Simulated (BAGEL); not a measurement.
# triplet CrCl2O2 at 3 levels

We compute a comparison of 3 runs (UHF/STO-3G, ROHF/6-31G*, UHF/6-31G*) of triplet CrCl2O2. 

The results are computed with BAGEL 1.2.2.

2 further runs of the same task are left out: 1 that didn't finish, 1 set aside as unsound or not needed. Runs told in other sessions of the task aren't counted.

## 1. The molecule

CrCl2O2 has 5 atoms, charge 0, and is taken as a triplet. As SMILES of the parent species, `[O]=[Cr](=[O])([Cl])[Cl]`. Geometry: relaxed at PBE0-D4/def2-TZVP. That shape belongs to the parent species and isn't relaxed for this state.

Bond lengths: O1–Cr2 1.536 Å, Cr2–O3 1.536 Å, Cr2–Cl4 2.104 Å, Cr2–Cl5 2.104 Å. Angles: O1–Cr2–O3 109.0°, O1–Cr2–Cl4 109.3°, O1–Cr2–Cl5 109.3°, O3–Cr2–Cl4 109.3°, O3–Cr2–Cl5 109.3°, Cl4–Cr2–Cl5 110.7°.

## 2. A single-point energy at UHF/STO-3G (density fitting with qzvpp-jkfit) (run 1)

The input, job.json:

```json
{ "bagel": [

{
  "title": "molecule",
  "basis": "sto-3g",
  "df_basis": "qzvpp-jkfit",
  "angstrom": true,
  "geometry": [
    { "atom": "O", "xyz": [       0.374570,      -0.043450,       1.565000 ] },
    { "atom": "Cr", "xyz": [       0.078670,      -0.072270,       0.057880 ] },
    { "atom": "O", "xyz": [       0.938460,      -1.162700,      -0.599050 ] },
    { "atom": "Cl", "xyz": [      -1.956170,      -0.516920,      -0.242370 ] },
    { "atom": "Cl", "xyz": [       0.564460,       1.795340,      -0.781470 ] }
  ]
},

{
  "title": "uhf",
  "nopen": 2
},

{
  "title": "print",
  "file": "orbitals.molden",
  "orbitals": true
}

]}
```

The run is started by

```
BAGEL_NUM_THREADS=1 BAGEL job.json > job.out
```

The program printed:

```text
* using 1 threads per process

  ===============================================================
  ===============================================================

  *** Geometry ***

  { "atom" : "O", "xyz" : [      0.707835,     -0.082109,      2.957421 ] },
  { "atom" : "Cr", "xyz" : [      0.148665,     -0.136571,      0.109377 ] },
  { "atom" : "O", "xyz" : [      1.773432,     -2.197185,     -1.132040 ] },
  { "atom" : "Cl", "xyz" : [     -3.696626,     -0.976837,     -0.458013 ] },
  { "atom" : "Cl", "xyz" : [      1.066675,      3.392701,     -1.476764 ] },

  Number of auxiliary basis functions:      674

  Since a DF basis is specified, we compute 2- and 3-index integrals:
    o Being stored without compression. Storage requirement is 0.011 GB

  Number of basis functions:       46
  Number of electrons      :       74

    * METHOD: MOLECULE                             0.42

  *** Open-shell HF ***

  === Nuclear Repulsion ===
   491.5514948779

      * DIIS with orbital gradients will be used.

  === UHF iteration (sto-3g) ===
      0      -2088.23009363          0.08797419           0.17
      1      -2082.21451601          0.29879615           0.17
      2      -2081.95268747          0.22648891           0.17
      3      -2088.22215699          0.13404105           0.17
      4      -2088.64738323          0.10425180           0.17
      5      -2089.04836889          0.06739766           0.17
      6      -2089.37024924          0.00407868           0.18
      7      -2089.37625808          0.00210229           0.18
      8      -2089.37891001          0.00072413           0.17
      9      -2089.37936467          0.00041899           0.18
     10      -2089.37957832          0.00031968           0.18
     11      -2089.37974676          0.00023592           0.18
     12      -2089.37985350          0.00016661           0.17
     13      -2089.37989625          0.00010734           0.16
     14      -2089.37990750          0.00007418           0.17
     15      -2089.37991342          0.00005768           0.18
[... 24 lines of this table left out ...]
     40      -2089.37992172          0.00000005           0.17
     41      -2089.37992172          0.00000004           0.17
     42      -2089.37992172          0.00000003           0.16
     43      -2089.37992172          0.00000003           0.16
     44      -2089.37992172          0.00000002           0.16
     45      -2089.37992172          0.00000002           0.16
     46      -2089.37992172          0.00000001           0.17
     47      -2089.37992172          0.00000001           0.16
    * SCF iteration converged.

    * S^2 (UHF) is 2.4452

    * Permanent dipole moment:
           (   -0.833166,     0.765358,    -0.612958) a.u.

    * METHOD: UHF                                  8.44

    * METHOD: PRINT                                0.01

  ===============================================================
```

Wall time 9 s (1 thread of Arm Neoverse V1, shared host); peak memory 0.11 GiB.

## 3. The energy at ROHF/6-31G(d) (density fitting with qzvpp-jkfit, spherical functions) (run 2)

The input, input.json:

```json
{ "bagel" : [

{
  "title" : "molecule",
  "basis" : "6-31gs.json",
  "df_basis" : "qzvpp-jkfit",
  "angstrom" : true,
  "geometry" : [
    { "atom" : "O", "xyz" : [       0.374570,      -0.043450,       1.565000 ] },
    { "atom" : "Cr", "xyz" : [       0.078670,      -0.072270,       0.057880 ] },
    { "atom" : "O", "xyz" : [       0.938460,      -1.162700,      -0.599050 ] },
    { "atom" : "Cl", "xyz" : [      -1.956170,      -0.516920,      -0.242370 ] },
    { "atom" : "Cl", "xyz" : [       0.564460,       1.795340,      -0.781470 ] }
  ]
},

{ "title" : "rohf", "nopen" : 2 },

{ "title" : "print", "file" : "orbitals.molden", "orbitals" : true }

]}
```

The basis set 6-31G* is read from a file made from the Basis Set Exchange's data (not shown).

The run is started by

```
BAGEL_NUM_THREADS=1 BAGEL input.json > input.out
```

The program printed:

```text
* using 1 threads per process

  ===============================================================
  ===============================================================

  *** Geometry ***

  { "atom" : "O", "xyz" : [      0.707835,     -0.082109,      2.957421 ] },
  { "atom" : "Cr", "xyz" : [      0.148665,     -0.136571,      0.109377 ] },
  { "atom" : "O", "xyz" : [      1.773432,     -2.197185,     -1.132040 ] },
  { "atom" : "Cl", "xyz" : [     -3.696626,     -0.976837,     -0.458013 ] },
  { "atom" : "Cl", "xyz" : [      1.066675,      3.392701,     -1.476764 ] },

  Number of auxiliary basis functions:      674

  Since a DF basis is specified, we compute 2- and 3-index integrals:
    o Being stored without compression. Storage requirement is 0.052 GB

  Number of basis functions:       98
  Number of electrons      :       74

    * METHOD: MOLECULE                             0.61

  *** Open-shell HF ***

  === Nuclear Repulsion ===
   491.5514948779

      * DIIS with orbital gradients will be used.

  === ROHF iteration (6-31gs.json) ===
      0      -2110.85672159          0.06608191           0.41
      1      -2104.14878154          0.24835964           0.40
      2      -2097.69086449          0.22789333           0.42
      3      -2107.28526623          0.19580445           0.41
      4      -2109.23064724          0.14378642           0.42
      5      -2110.92843841          0.07450186           0.41
      6      -2111.63475281          0.00943476           0.42
      7      -2111.67027289          0.00421718           0.41
      8      -2111.67868357          0.00222958           0.41
      9      -2111.68332088          0.00096855           0.42
     10      -2111.68400406          0.00039898           0.41
     11      -2111.68416668          0.00018827           0.42
     12      -2111.68427335          0.00012855           0.42
     13      -2111.68434874          0.00010945           0.42
     14      -2111.68438300          0.00009489           0.42
     15      -2111.68442758          0.00006684           0.42
     16      -2111.68446093          0.00004618           0.41
     17      -2111.68447949          0.00003920           0.42
     18      -2111.68449129          0.00002884           0.41
     19      -2111.68450093          0.00002105           0.40
     20      -2111.68450973          0.00001089           0.41
     21      -2111.68449378          0.00000582           0.40
     22      -2111.68447946          0.00000447           0.41
     23      -2111.68447804          0.00000350           0.41
     24      -2111.68447841          0.00000275           0.44
     25      -2111.68447873          0.00000224           0.41
     26      -2111.68447904          0.00000176           0.43
     27      -2111.68447855          0.00000097           0.42
     28      -2111.68447938          0.00000072           0.40
     29      -2111.68447978          0.00000056           0.41
     30      -2111.68447993          0.00000043           0.41
     31      -2111.68447987          0.00000040           0.41
     32      -2111.68447999          0.00000023           0.42
     33      -2111.68447984          0.00000018           0.42
     34      -2111.68447983          0.00000012           0.42
     35      -2111.68447982          0.00000007           0.42
     36      -2111.68447969          0.00000005           0.42
     37      -2111.68447965          0.00000004           0.40
     38      -2111.68447968          0.00000003           0.41
     39      -2111.68447965          0.00000001           0.39
     40      -2111.68447966          0.00000001           0.39
    * SCF iteration converged.

    * S^2 (ROHF) is 2.0000

    * Permanent dipole moment:
           (   -0.454953,     0.417937,    -0.334726) a.u.

    * METHOD: ROHF                                17.29

    * METHOD: PRINT                                0.02

  ===============================================================
```

Run time: 18 s. Hardware: 1 thread of Arm Neoverse V1, shared host; peak memory 0.2 GiB.

## 4. A single-point energy at UHF/6-31G(d) (density fitting with qzvpp-jkfit, spherical functions) (run 3)

The input, job.json:

```json
{ "bagel" : [

{
  "title" : "molecule",
  "basis" : "6-31gs.json",
  "df_basis" : "qzvpp-jkfit",
  "angstrom" : "true",
  "geometry" : [
    { "atom" : "O", "xyz" : [       0.374570,      -0.043450,       1.565000 ] },
    { "atom" : "Cr", "xyz" : [       0.078670,      -0.072270,       0.057880 ] },
    { "atom" : "O", "xyz" : [       0.938460,      -1.162700,      -0.599050 ] },
    { "atom" : "Cl", "xyz" : [      -1.956170,      -0.516920,      -0.242370 ] },
    { "atom" : "Cl", "xyz" : [       0.564460,       1.795340,      -0.781470 ] }
  ]
},

{
  "title" : "uhf",
  "nopen" : 2
},

{
  "title" : "print",
  "file" : "orbitals.molden",
  "orbitals" : "true"
}

]}
```

The basis set 6-31G* is read from a file made from the Basis Set Exchange's data (not shown).

The run is started by

```
BAGEL_NUM_THREADS=1 BAGEL job.json > job.out
```

The program printed:

```text
* using 1 threads per process

  ===============================================================
  ===============================================================

  *** Geometry ***

  { "atom" : "O", "xyz" : [      0.707835,     -0.082109,      2.957421 ] },
  { "atom" : "Cr", "xyz" : [      0.148665,     -0.136571,      0.109377 ] },
  { "atom" : "O", "xyz" : [      1.773432,     -2.197185,     -1.132040 ] },
  { "atom" : "Cl", "xyz" : [     -3.696626,     -0.976837,     -0.458013 ] },
  { "atom" : "Cl", "xyz" : [      1.066675,      3.392701,     -1.476764 ] },

  Number of auxiliary basis functions:      674

  Since a DF basis is specified, we compute 2- and 3-index integrals:
    o Being stored without compression. Storage requirement is 0.052 GB

  Number of basis functions:       98
  Number of electrons      :       74

    * METHOD: MOLECULE                             0.61

  *** Open-shell HF ***

  === Nuclear Repulsion ===
   491.5514948779

      * DIIS with orbital gradients will be used.

  === UHF iteration (6-31gs.json) ===
      0      -2110.85672159          0.06608191           0.41
      1      -2104.16017239          0.24829460           0.41
      2      -2097.67489105          0.22819379           0.41
      3      -2107.33191712          0.19483554           0.41
      4      -2109.24973882          0.14165756           0.41
      5      -2111.03610785          0.06495790           0.42
      6      -2111.64925543          0.00837871           0.40
      7      -2111.68952556          0.00513383           0.40
      8      -2111.70768790          0.00246976           0.37
      9      -2111.72185275          0.00115875           0.39
     10      -2111.72692288          0.00066199           0.38
     11      -2111.72950842          0.00048655           0.41
     12      -2111.73103674          0.00041548           0.40
     13      -2111.73160187          0.00026567           0.42
     14      -2111.73223552          0.00016439           0.41
     15      -2111.73242407          0.00010322           0.41
[... 26 lines of this table left out ...]
     42      -2111.73252361          0.00000005           0.39
     43      -2111.73252361          0.00000004           0.40
     44      -2111.73252361          0.00000003           0.42
     45      -2111.73252361          0.00000002           0.41
     46      -2111.73252361          0.00000002           0.40
     47      -2111.73252361          0.00000001           0.41
     48      -2111.73252361          0.00000001           0.42
     49      -2111.73252361          0.00000001           0.42
    * SCF iteration converged.

    * S^2 (UHF) is 2.4695

    * Permanent dipole moment:
           (   -0.559377,     0.513860,    -0.411549) a.u.

    * METHOD: UHF                                 20.64

    * METHOD: PRINT                                0.03

  ===============================================================
```

It took 22 s on 1 thread of Arm Neoverse V1, shared host; peak memory 0.21 GiB.

## 5. All runs side by side

| run | level | energy (Eh) | dipole moment (D) | ⟨S²⟩ | wall time |
| --- | --- | --- | --- | --- | --- |
| 1 | UHF/STO-3G (density fitting with qzvpp-jkfit) | -2089.379922 | 3.27 | 2.445 | 9 s |
| 2 | ROHF/6-31G* (density fitting with qzvpp-jkfit, spherical functions) | -2111.684480 | 1.79 | 2.000 | 18 s |
| 3 | UHF/6-31G* (density fitting with qzvpp-jkfit, spherical functions) | -2111.732524 | 2.20 | 2.470 | 22 s |

## 6. Outcome

```
            quantity           value
 run 3: total energy  -2111.73252 Eh
run 3: dipole moment          2.20 D
         run 3: ⟨S²⟩           2.470
```

In words: The dipole moment (its size) runs from 1.79 D (ROHF/6-31G*) to 3.27 D (UHF/STO-3G). The two ends differ in method and basis. In run 1 the basis is minimal, so the values are rough. Spin contamination of the reference: run 3 ⟨S²⟩ = 2.47, run 1 ⟨S²⟩ = 2.45. All runs together took 49 s, the longest 22 s.
